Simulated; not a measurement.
# Hf3GeO8: the cell at several levels of theory, part 2 of 3

The system is Hf3GeO8 in the tetragonal host structure, a generated structure that needn't be the ground state.

Plane waves. Earlier steps stand in the parts before.

### 3 Relaxing with r2SCAN

The cell of step 2 is the starting point.

File input.yaml:

```yaml
crystal:
  lattice:
    - [3.5366568622, 0.0, 0.0]
    - [0.0, 7.1110691772, 0.0]
    - [0.0, 0.0, 5.3921209466]
  atoms:
    - { symbol: Ge, position: [0.5, 0.0, 0.479928933] }
    - { symbol: Hf, position: [0.0, 0.7455813539, 0.0014989433] }
    - { symbol: O, position: [0.5, 0.7679087307, 0.3309517409] }
    - { symbol: O, position: [0.0, 0.0, 0.1414023706] }
    - { symbol: O, position: [0.0, 0.0, 0.6405582767] }
    - { symbol: O, position: [0.5, 0.7367455277, 0.820524188] }
    - { symbol: Hf, position: [0.5, 0.5, 0.5174723885] }
    - { symbol: Hf, position: [0.0, 0.2544186461, 0.0014989433] }
    - { symbol: O, position: [0.5, 0.2320912693, 0.3309517409] }
    - { symbol: O, position: [0.0, 0.5, 0.2127565177] }
    - { symbol: O, position: [0.0, 0.5, 0.701931769] }
    - { symbol: O, position: [0.5, 0.2632544723, 0.820524188] }
kpoints:
  mp_grid: { grid: [6, 4, 4] }
hamiltonian:
  xc: r2scan
scf:
  occupations: { method: fermi_dirac, width: 0.02 }
relax:
  f_tol: 0.005
  cell: {}
output:
  write_density: true
  write_potential: true
  elf: true
  volumetric_format: npy
```

The log of the run:

```text
Engine: dft, x86_64-unknown-linux-gnu
Pseudopotentials: kind: paw
Pseudopotential: Ge, paw, valence charge 14, recommended cutoff 500 eV (meta_gga), Ge.paw
Pseudopotential: Hf, paw, valence charge 26, recommended cutoff 500 eV (meta_gga), Hf.paw
Pseudopotential: O, paw, valence charge 6, recommended cutoff 500 eV (meta_gga), O.paw
Functional definition: r2SCAN
  parameter k0 = 0.174
  parameter k1 = 0.065
  parameter a1 = 4.9479
  exchange = r2scan_x(k0 = k0, k1 = k1, a1 = a1)
  correlation = r2scan_c
Crystal: 12 atoms, lattice volume = 135.609 Å³
Basis set: ecut = 500 eV, 3471 PW (Γ), exchange–correlation on 108×216×160 points (64 copies of the dense FFT grid, shifted against one another)
Bands: 84, of which v1, the nominal top of the filled ones, is band 70 counted from 1 (69 counted from 0)
Symmetry: 4 space group operations
Space group: Pmm2 (ITA 25), of the structure as read, at distance tolerance 5.1e-5 Å
k-points: 36 of 96 (time reversal used)
Non-local potential: Ge, projectors of the file, l = 0: 2, l = 1: 2, l = 2: 3, l = 3: 1
Non-local potential: Hf, projectors of the file, l = 0: 3, l = 1: 2, l = 2: 2, l = 3: 3
Non-local potential: O, projectors of the file, l = 0: 2, l = 1: 2, l = 2: 1
PAW form: soft (Blöchl's): semilocal exchange-correlation on the pseudo side does not see the compensation charge
PAW frozen core: Ge, regenerated for the run's functional (the file was generated under x = pbe(κ = 0.804, μ = 0.2195149727645171), c = pbe(β = 0.06672455060314922))
PAW frozen core: Hf, regenerated for the run's functional (the file was generated under x = pbe(κ = 0.804, μ = 0.2195149727645171), c = pbe(β = 0.06672455060314922))
PAW frozen core: O, regenerated for the run's functional (the file was generated under x = pbe(κ = 0.804, μ = 0.2195149727645171), c = pbe(β = 0.06672455060314922))
PAW one-centre angular grid: Ge, 590 points (default); XC on 160 Gauss nodes
PAW one-centre angular grid: Hf, 974 points (default); XC on 160 Gauss nodes
PAW one-centre angular grid: O, 302 points (default); XC on 160 Gauss nodes
Initial density: superposition of atomic densities (neutral atoms: chi_scale 0, normalization atom), corrected by the library's trained network
Initial wavefunctions: pseudopotential atomic-orbital guess
Functional: x = r2scan, c = r2scan; τ floored in thin density (d = 2e-4 eV/Å³)
SCF iter   1: F=—  HF=-56067.572292 eV  |F-HF|=—  |Δ(HF+E_count)|=         —  Δρ=1.16e-2  dr2=1.61e-1  dr2_τ=7.35e-1  ethr=1.77e-3  ⟨swp⟩=6.0  Hψ=9664  notcnv=0  defer=128
preconditioner: auto → Resta (q_TF=auto, 2.743 Å⁻¹)  ε∞=4.6  [insulator: Δε(μ)=2.614 eV  Ē_g=19.435 eV  σ=0.020 eV  W_gap=1.00  n_scr=44 (ndim 8)  ℏωp=36.9 eV  f_vac=0.052  D(μ)=0.00/eV (n_scr^D=0)  ε∞_Penn≈4.6]
SCF iter   2: F=—  HF=-56067.744301 eV  |F-HF|=—  |Δ(HF+E_count)|=   1.72e-1  Δρ=6.13e-3  dr2=3.85e-2  dr2_τ=4.60e-3  ethr=1.15e-4  ⟨swp⟩=2.1  Hψ=6256  notcnv=0  defer=263
SCF iter   3: F=—  HF=-56067.741437 eV  |F-HF|=—  |Δ(HF+E_count)|=   2.86e-3  Δρ=3.48e-3  dr2=9.19e-3  dr2_τ=1.13e-3  ethr=2.75e-5  ⟨swp⟩=2.0  Hψ=4622  notcnv=0  defer=263
SCF iter   4: F=—  HF=-56067.741137 eV  |F-HF|=—  |Δ(HF+E_count)|=   3.00e-4  Δρ=7.91e-4  dr2=9.73e-4  dr2_τ=1.74e-4  ethr=6.57e-6  ⟨swp⟩=2.0  Hψ=4649  notcnv=0  defer=263
SCF iter   5: F=—  HF=-56067.741411 eV  |F-HF|=—  |Δ(HF+E_count)|=   2.74e-4  Δρ=2.83e-4  dr2=8.46e-5  dr2_τ=1.02e-5  ethr=6.95e-7  ⟨swp⟩=2.0  Hψ=5139  notcnv=0  defer=263
SCF iter   6: F=—  HF=-56067.740573 eV  |F-HF|=—  |Δ(HF+E_count)|=   8.38e-4  Δρ=1.17e-4  dr2=1.80e-5  dr2_τ=2.65e-6  ethr=6.04e-8  ⟨swp⟩=2.0  Hψ=4847  notcnv=0  defer=263
SCF iter   7: F=—  HF=-56067.740573 eV  |F-HF|=—  |Δ(HF+E_count)|=   6.33e-7  Δρ=3.11e-5  dr2=1.19e-6  dr2_τ=1.32e-7  ethr=1.29e-8  ⟨swp⟩=2.0  Hψ=4788  notcnv=0  defer=263
SCF iter   8: F=—  HF=-56067.740573 eV  |F-HF|=—  |Δ(HF+E_count)|=   2.03e-7  Δρ=1.48e-5  dr2=2.92e-7  dr2_τ=2.86e-8  ethr=8.52e-10  ⟨swp⟩=2.0  Hψ=5209  notcnv=0  defer=263
SCF iter   9: F=-56067.740573 eV  HF=-56067.740573 eV  |F-HF|=3.84e-8  |Δ(HF+E_count)|=   5.68e-8  Δρ=6.24e-6  dr2=4.26e-8  dr2_τ=5.43e-9  ethr=7.14e-11  ⟨swp⟩=9.0  Hψ=24205  notcnv=0
SCF 1 converged in 9 iterations: F = -56067.740573 eV  dr2 = 4.26e-8
relax step   1: F+E_penalty+E_count = -56067.74057263 eV  Δ(F+E_penalty+E_count) = +0.000e0 eV  max|allowed force component| = 3.254e-1 eV/Å  Δτ_max = 0.0000 Å  P = -6.530 GPa  Ω = 135.609 Å³  (9 SCF iters, dr2 threshold 1.00e-7 eV, accepted)
[... from here on, the SCF cycles and remarks between the steps are left out ...]
relax step   2: F+E_penalty+E_count = -56067.82073611 eV  Δ(F+E_penalty+E_count) = -8.016e-2 eV  max|allowed force component| = 2.727e-1 eV/Å  Δτ_max = 0.0132 Å  P = +0.804 GPa  Ω = 130.896 Å³  energy of the carried Pulay correction = +2.633e-3 eV  (8 SCF iters, dr2 threshold 1.20e-6 eV, accepted)
relax step   3: F+E_penalty+E_count = -56067.82841403 eV  Δ(F+E_penalty+E_count) = -7.678e-3 eV  max|allowed force component| = 1.188e-1 eV/Å  Δτ_max = 0.0199 Å  P = -0.052 GPa  Ω = 131.448 Å³  energy of the carried Pulay correction = +2.320e-3 eV  (6 SCF iters, dr2 threshold 1.20e-6 eV, accepted)
relax step   4: F+E_penalty+E_count = -56067.82952938 eV  Δ(F+E_penalty+E_count) = -1.115e-3 eV  max|allowed force component| = 8.197e-2 eV/Å  Δτ_max = 0.0079 Å  P = -0.149 GPa  Ω = 131.527 Å³  energy of the carried Pulay correction = +2.275e-3 eV  (5 SCF iters, dr2 threshold 8.81e-7 eV, accepted)
relax step   5: F+E_penalty+E_count = -56067.83017774 eV  Δ(F+E_penalty+E_count) = -6.484e-4 eV  max|allowed force component| = 3.540e-2 eV/Å  Δτ_max = 0.0076 Å  P = -0.047 GPa  Ω = 131.535 Å³  energy of the carried Pulay correction = +2.271e-3 eV  (5 SCF iters, dr2 threshold 4.20e-7 eV, accepted)
relax step   6: F+E_penalty+E_count = -56067.83036121 eV  Δ(F+E_penalty+E_count) = -1.835e-4 eV  max|allowed force component| = 6.797e-2 eV/Å  Δτ_max = 0.0078 Å  P = -0.035 GPa  Ω = 131.523 Å³  energy of the carried Pulay correction = +2.278e-3 eV  (6 SCF iters, dr2 threshold 7.83e-8 eV, accepted)
relax step   7: F+E_penalty+E_count = -56067.83055802 eV  Δ(F+E_penalty+E_count) = -1.968e-4 eV  max|allowed force component| = 2.049e-2 eV/Å  Δτ_max = 0.0042 Å  P = -0.014 GPa  Ω = 131.500 Å³  energy of the carried Pulay correction = +2.291e-3 eV  (5 SCF iters, dr2 threshold 2.89e-7 eV, accepted)
relax step   8: F+E_penalty+E_count = -56067.83058188 eV  Δ(F+E_penalty+E_count) = -2.385e-5 eV  max|allowed force component| = 5.300e-3 eV/Å  Δτ_max = 0.0015 Å  P = +0.016 GPa  Ω = 131.516 Å³  energy of the carried Pulay correction = +2.281e-3 eV  (5 SCF iters, dr2 threshold 2.62e-8 eV, accepted)
relax step   9: F+E_penalty+E_count = -56067.83057089 eV  Δ(F+E_penalty+E_count) = +1.099e-5 eV  max|allowed force component| = 2.358e-3 eV/Å  Δτ_max = 0.0007 Å  P = -0.016 GPa  Ω = 131.540 Å³  energy of the carried Pulay correction = +2.268e-3 eV  (6 SCF iters, dr2 threshold 1.76e-9 eV, accepted)
relax step  10: F+E_penalty+E_count = -56067.82809211 eV  Δ(F+E_penalty+E_count) = +2.479e-3 eV  max|allowed force component| = 2.290e-3 eV/Å  Δτ_max = 0.0000 Å  P = +0.002 GPa  Ω = 131.540 Å³  stress off target by 2.36e-2 GPa  SCF on the basis re-selected at this cell (its energy is not comparable with the rows above)  (6 SCF iters)
basis re-selected at this cell: Δ(F+E_penalty+E_count) = +2.479e-3 eV, ΔP = +0.018 GPa vs the last step (what re-selecting the basis moved, of the pressure what is left beyond the Pulay correction that the steps carried, after the strain that the cell walked since its last selection, with what the two solves' SCF thresholds leave and, on support functions, any second-order correction that the steps lacked; it is no measure of the basis error at this ecutwfc). This SCF's stress stands 2.36e-2 GPa from its target on what of the cell is left free (relax.cell.stress_tol is 5.00e-2 GPa) and its largest allowed force component is 2.29e-3 eV/Å (relax.f_tol is 5.00e-3 eV/Å): within both
SCF converged after 6 iterations
Free energy (F): -56067.828092 eV
Harris-Foulkes:  -56067.828092 eV  (|F-HF|=2.18e-11)
Internal energy: -56067.828092 eV  (E = F + TS)
E sigma→0 (E₀):  -56067.828092 eV
Fermi energy:    14.365843 eV
--- Per-component energies (eV) ---
  E_band       = -185.628054
  E_kinetic    = 2792.078343
  E_local      = -21155.024472  (includes V_loc(G=0)·N_el)
  E_nonlocal   = -2935.502276
  E_hartree    = 9585.415911
  E_xc         = -1507.941091
  E_vxc        = -1794.030503  (∫ρ·V_xc dr)
  E_paw        = -24176.832393  (= ΣΔE_a)
  E_vpaw       = 3635.775714  (= ΣTr[D̂ρ^β])
  E_aug_tail   = 0.008259  (compensation charges beyond the density's cutoff)
  E_vtau       = 100.234760  (kinetic-family band-sum trace: ∫τ·v_τ [+ j·A + Jᵃ·Aᵃ] dr)
  E_ewald      = -18669.653646
  E_core_change = -0.376728  (= ΣΔE_core)
  E_smearing   = -0.000000  (= −TS)
  E_closure    = -0.000000  (closes the sum)
  Σ components = -56067.828092   (vs F -56067.828092, Δ=0.00e0)
--- Forces (eV/Å), atoms counted from 1 ---
  atom   1  Ge     0.00000000     0.00000000     0.00015612
  atom   2  Hf     0.00000000     0.00088860     0.00017721
  atom   3  O      0.00000000     0.00119527    -0.00111628
  atom   4  O      0.00000000     0.00000000    -0.00008168
  atom   5  O      0.00000000     0.00000000     0.00077414
  atom   6  O      0.00000000    -0.00228972    -0.00089797
  atom   7  Hf     0.00000000     0.00000000     0.00091691
  atom   8  Hf     0.00000000    -0.00088860     0.00017721
  atom   9  O     -0.00000000    -0.00119527    -0.00111628
  atom  10  O      0.00000000     0.00000000     0.00099882
  atom  11  O      0.00000000     0.00000000     0.00100610
  atom  12  O      0.00000000     0.00228972    -0.00089797
  max |Σ_I F_I| component: 9.63e-5 eV/Å
--- Stress (GPa, compression-positive) ---
       -0.001961       0.000000       0.000000
        0.000000       0.023645       0.000000
        0.000000       0.000000      -0.016534
  P = ⅓ Tr σ = 0.0017 GPa (0.017 kbar)
--- Band table (eV; the first three rows and the last of 36) ---
  k-point 0: bands = ["-49.2703", "-48.6548", "-48.6475", "-17.4796", "-17.3068", "-17.2061", "-17.0826", "-16.8580", "-16.8430", "-16.6699", "-16.6618", "-16.6477", "-11.7824", "-11.7776", "-11.7180", "-11.6981", "-11.5123", "-6.6630", "-5.4051", "-5.2799", "-4.6301", "-4.4836", "-4.4410", "-4.3736", "-3.8307", "2.3654", "2.3693", "2.3725", "2.3951", "2.3995", "2.4209", "2.4388", "2.9796", "3.0047", "3.0065", "3.0070", "3.0104", "3.0248", "3.0316", "3.0378", "3.0381", "3.0448", "3.0490", "3.0604", "3.0697", "3.1251", "6.4638", "7.4297", "7.8227", "8.1100", "8.3584", "8.5487", "8.8991", "9.1491", "9.2949", "9.8385", "10.0326", "10.3921", "10.5573", "11.0448", "11.3608", "11.3642", "11.4862", "11.6272", "11.6301", "12.0767", "12.2012", "12.6800", "12.7473", "13.0086", "15.6788", "18.5463", "18.6035", "18.9513", "19.3306", "19.4608", "19.8191", "19.9981", "20.8160", "21.2910", "21.5407", "21.8115", "22.2847", "22.7985"]
[... 3 lines left out ...]
--- Relaxed structure (9 steps of the walk, 9 accepted, 1 SCFs on fresh bases) ---
  F+E_penalty+E_count = -56067.82809211 eV   max|allowed force component| = 2.290e-3 eV/Å   (the final SCF, on the basis selected at the relaxed cell)
  cell:  # Å, volume = 131.5400 Å³
    - [3.49791895985629, 0.0, 0.0]
    - [0.0, 7.0526311949213305, 0.0]
    - [0.0, 0.0, 5.332084175846384]
  atoms:
    - { symbol: Ge, position: [0.49999999999999994, 2.414058135269964e-20, 0.48153940024549957] }
    - { symbol: Hf, position: [0.0, 0.7457032802185936, 0.002295320804345309] }
    - { symbol: O, position: [0.49999999999999994, 0.7695326899545419, 0.3309376014897438] }
    - { symbol: O, position: [0.0, 2.414058135269964e-20, 0.1407282032797702] }
    - { symbol: O, position: [0.0, 2.414058135269964e-20, 0.6367350634684231] }
    - { symbol: O, position: [0.49999999999999994, 0.7388710756201976, 0.8184126514106096] }
    - { symbol: Hf, position: [0.49999999999999994, 0.49999999999999994, 0.517033172448258] }
    - { symbol: Hf, position: [0.0, 0.2542967197814063, 0.002295320804345309] }
    - { symbol: O, position: [0.49999999999999994, 0.23046731004545765, 0.3309376014897438] }
    - { symbol: O, position: [0.0, 0.49999999999999994, 0.21563191452688482] }
    - { symbol: O, position: [0.0, 0.49999999999999994, 0.7050410985217666] }
    - { symbol: O, position: [0.49999999999999994, 0.26112892437980234, 0.8184126514106096] }
```

Run time: 76 s. Hardware: 1 × NVIDIA H100 80GB HBM3 with 2 threads of AMD EPYC 7R13 (Zen 3), shared host; peak host memory 1.4 GiB.

Ionic steps:

| step | energy change (meV/atom) | largest force (eV/Å) | pressure (GPa) | volume (Å³/atom) |
| --- | --- | --- | --- | --- |
| 1 | 0.0 | 0.3254 | -6.53 | 11.301 |
| 2 | -6.7 | 0.2727 | 0.80 | 10.908 |
| 3 | -7.3 | 0.1188 | -0.05 | 10.954 |
| 4 | -7.4 | 0.0820 | -0.15 | 10.961 |
| 5 | -7.5 | 0.0354 | -0.05 | 10.961 |
| 6 | -7.5 | 0.0680 | -0.03 | 10.960 |
| 7 | -7.5 | 0.0205 | -0.01 | 10.958 |
| 8 | -7.5 | 0.0053 | 0.02 | 10.960 |
| 9 | -7.5 | 0.0024 | -0.02 | 10.962 |
| 10 | -7.3 | 0.0023 | 0.00 | 10.962 |

Step 10 solves the same cell on a plane-wave basis chosen anew, so the energy can jump there without a move.

The table lists every geometry solved, with passes on a fresh basis, whose energies don't compare exactly with the rows above.

|  | before | after | change |
| --- | --- | --- | --- |
| a (Å) | 3.537 | 3.498 | -1.10 % |
| b (Å) | 7.111 | 7.053 | -0.82 % |
| c (Å) | 5.392 | 5.332 | -1.11 % |
| volume (Å³/atom) | 11.301 | 10.962 | -3.00 % |
| shortest distance (Å) | 1.836 | 1.813 | -1.23 % |
| space group | Pmm2 | Pmm2 | same |

(Part 2 of 3 ends here.)
